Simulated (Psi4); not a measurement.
# SnH3O (SMILES [OH][SnH2]) at UBLYP/def2-TZVP (core potential)

Aim: the vertical ionisation energy of SnH3O at UBLYP/def2-TZVP (core potential), from 2 runs. 

The results are computed with Psi4 1.11.

1 further run of the same task is left out (set aside as unsound or not needed).

## 1. The molecule

SnH3O has 5 atoms, charge 0, and is taken as a doublet. SMILES: `[OH][SnH2]`. The coordinates come from a PBE0-D4/def2-TZVP relaxation. This is one conformer, not always the lowest.

Bond lengths: O1–Sn2 1.976 Å, O1–H3 0.960 Å, Sn2–H4 1.735 Å, Sn2–H5 1.722 Å. Angles: O1–Sn2–H4 106.9°, O1–Sn2–H5 101.9°, Sn2–O1–H3 113.3°, H4–Sn2–H5 111.7°.

## 2. Energy and gradient at UBLYP/def2-TZVP (core potential)

run.py reads:

```python
import psi4

psi4.set_memory('1600 MB')
psi4.set_num_threads(1)
psi4.core.set_output_file('run.log', False)

mol = psi4.geometry("""
0 2
O      0.707400    -0.732900     0.861900
Sn     0.104500     0.308800    -0.705500
H      0.368600    -1.631300     0.873200
H     -1.606800     0.061300    -0.845900
H      0.476300     1.920400    -0.224900
symmetry c1
""")

psi4.set_options({
    'basis': 'def2-TZVP',
    'reference': 'uks',
    'puream': True,
    'e_convergence': 1e-09,
    'd_convergence': 1e-08,
    'scf_type': 'pk',
    'dft_radial_points': 99,
    'dft_spherical_points': 590,
    'maxiter': 200,
})

result = psi4.gradient('blyp', molecule=mol)
print('gradient / Eh bohr^-1')
print(result.np.round(6))
```

Run with:

```sh
$ python run.py
```

run.log, cut to the lines that bear on the results:

```text
[...]
    !!!  WARNING: ECP capability is in beta. Please check occupations closely.  !!!
[...]
  Running in c1 symmetry.
[...]
  Nuclear repulsion =   73.023538425356065
[...]
  Multiplicity = 2
[...]
  Nalpha       = 17
  Nbeta        = 16
[...]
    Number of basis functions: 99
[...]
 WARNING: Atomic UHF is not converging! Try casting from a smaller basis or call Rob at CCMST.
   -------------------------
[...]
   @UKS iter   1:  -290.82804668903464   -8.85714e-01   1.06359e-02 DIIS/ADIIS
[...]
   @UKS iter  14:  -291.26263687630143   -6.76437e-12   7.16582e-09 DIIS
[...]
   @S^2 Observed:                7.515037872E-01
[...]
    Orbital Energies [Eh]
    ---------------------
    Alpha Occupied:
       1A    -18.767445     2A     -4.897173     3A     -3.277691
       4A     -3.275185     5A     -3.273575     6A     -0.955489
       7A     -0.938756     8A     -0.937811     9A     -0.935243
      10A     -0.934785    11A     -0.864825    12A     -0.472338
      13A     -0.389651    14A     -0.303972    15A     -0.288007
      16A     -0.264999    17A     -0.179803
    Alpha Virtual:
      18A     -0.047214    19A     -0.001819    20A      0.015112
      21A      0.046770    22A      0.077231    23A      0.080536
      24A      0.112663    25A      0.144323    26A      0.168412
[...]
  @UKS Final Energy:  -291.26263687630143
   => Energetics <=
    Nuclear Repulsion Energy =             73.0235384253560653
    One-Electron Energy =                -627.3372936423832016
    Two-Electron Energy =                 290.7264850929872182
    DFT Exchange-Correlation Energy =     -27.6753667522615068
    Empirical Dispersion Energy =           0.0000000000000000
    VV10 Nonlocal Energy =                  0.0000000000000000
    Total Energy =                       -291.2626368763014284
[...]
 Multipole Moments:
 ------------------------------------------------------------------------------------
     Multipole            Electronic (a.u.)      Nuclear  (a.u.)        Total (a.u.)
 ------------------------------------------------------------------------------------
 L = 1.  Multiply by 2.5417464519 to convert [e a0] to [Debye]
 Dipole X            :         -3.5097119            3.2399778           -0.2697342
 Dipole Y            :          8.8192901           -9.0966471           -0.2773570
 Dipole Z            :        -15.6875159           15.1996945           -0.4878214
 Magnitude           :                                                    0.6226180
[...]
  -Total Gradient:
     Atom            X                  Y                   Z
    ------   -----------------  -----------------  -----------------
       1       -0.009612808318    -0.003120114732    -0.013800918898
       2       -0.000617571269    -0.003604911165     0.017249659757
       3        0.004445881767     0.012086345442    -0.000671041800
       4        0.006808416588     0.000603807780    -0.000015132117
       5       -0.001020169080    -0.005967680140    -0.002759152584
[...]
```

On the terminal:

```text
gradient / Eh bohr^-1
[[-9.6130e-03 -3.1200e-03 -1.3801e-02]
 [-6.1800e-04 -3.6050e-03  1.7250e-02]
 [ 4.4460e-03  1.2086e-02 -6.7100e-04]
 [ 6.8080e-03  6.0400e-04 -1.5000e-05]
 [-1.0200e-03 -5.9680e-03 -2.7590e-03]]
```

Run time: 24 s. Hardware: 1 thread of AMD EPYC 9R45 (Zen 5), shared host; peak memory 0.74 GiB.

## 3. The singlet cation at the same level

job.inp reads:

```
memory 1600 mb

molecule {
  1 1
  O
  Sn 1 r2
  H 1 r3 2 a3
  H 2 r4 1 a4 3 d4
  H 2 r5 4 a5 1 d5

  r2 = 1.976201
  r3 = 0.960227
  a3 = 113.25808
  r4 = 1.734796
  a4 = 106.85405
  d4 = 47.40767
  r5 = 1.722343
  a5 = 111.65537
  d5 = -110.60594
  symmetry c1
  no_reorient
  no_com
}

set basis def2-TZVP
set puream true
set e_convergence 1e-09
set d_convergence 1e-08
set scf_type pk
set dft_radial_points 99
set dft_spherical_points 590

e_tot, wfn = gradient('blyp', return_wfn=True)
oeprop(wfn, 'WIBERG_LOWDIN_INDICES', 'LOWDIN_CHARGES', 'MULLIKEN_CHARGES')
```

Run with:

```sh
$ psi4 -i job.inp -o job.out -n 1
```

job.out, cut to the lines that bear on the results:

```text
[...]
    !!!  WARNING: ECP capability is in beta. Please check occupations closely.  !!!
[...]
  Running in c1 symmetry.
[...]
  Nuclear repulsion =   73.023535301535176
[...]
  Multiplicity = 1
[...]
  Nalpha       = 16
  Nbeta        = 16
[...]
    Number of basis functions: 99
[...]
 WARNING: Atomic UHF is not converging! Try casting from a smaller basis or call Rob at CCMST.
   -------------------------
[...]
   @RKS iter   1:  -290.63605971533082   -6.78134e-01   9.59751e-03 DIIS/ADIIS
[...]
   @RKS iter  14:  -290.96495670687597   -1.25056e-12   1.24121e-09 DIIS
[...]
  @RKS Final Energy:  -290.96495670687597
   => Energetics <=
    Nuclear Repulsion Energy =             73.0235353015351762
    One-Electron Energy =                -618.6645511205340426
    Two-Electron Energy =                 282.0598950452155123
    DFT Exchange-Correlation Energy =     -27.3838359330926160
    Empirical Dispersion Energy =           0.0000000000000000
    VV10 Nonlocal Energy =                  0.0000000000000000
    Total Energy =                       -290.9649567068759666
[...]
 Multipole Moments:
 ------------------------------------------------------------------------------------
     Multipole            Electronic (a.u.)      Nuclear  (a.u.)        Total (a.u.)
 ------------------------------------------------------------------------------------
 L = 1.  Multiply by 2.5417464519 to convert [e a0] to [Debye]
 Dipole X            :          2.5710989           -2.3978440            0.1732549
 Dipole Y            :          0.0586329            0.5469512            0.6055841
 Dipole Z            :         18.3468617          -17.8389568            0.5079049
 Magnitude           :                                                    0.8091457
[...]
  -Total Gradient:
     Atom            X                  Y                   Z
    ------   -----------------  -----------------  -----------------
       1       -0.010828892610     0.013213853471    -0.020166492695
       2        0.036076443804     0.011085200301     0.016560414474
       3        0.000866833285    -0.017854856600     0.013028185787
       4       -0.011794797660    -0.010185476222    -0.005336423702
       5       -0.014315627396     0.003740872425    -0.004089493260
[...]
```

It took 20 s on 1 thread of AMD EPYC 9R45 (Zen 5), shared host; peak memory 0.74 GiB.

## 4. Results

Level: UBLYP/def2-TZVP (core potential).

```
                                          quantity          value
                       doublet SnH3O: total energy  -291.26264 Eh
                      doublet SnH3O: dipole moment         1.58 D
 doublet SnH3O: HOMO energy (highest over α and β)       -4.89 eV
  doublet SnH3O: LUMO energy (lowest over α and β)       -4.05 eV
                               doublet SnH3O: ⟨S²⟩          0.752
           doublet SnH3O: largest force on an atom     0.907 eV/Å
                      singlet cation: total energy  -290.96496 Eh
                       singlet cation: HOMO energy      -13.62 eV
                       singlet cation: LUMO energy      -11.32 eV
                     singlet cation: HOMO–LUMO gap        2.29 eV
          singlet cation: largest force on an atom     2.119 eV/Å
vertical ionisation energy (to the singlet cation)       8.100 eV
```

**Reading.** The vertical ionisation energy comes to 8.10 eV (187 kcal/mol). The largest force (doublet SnH3O) is 0.91 eV/Å: the shape isn't a stationary point for this species at this level. Only the singlet of the ionised species was computed; a triplet could lie lower. Mulliken charges (singlet cation) run from -0.45 on O1 to +0.91 on Sn2; they depend strongly on the basis.
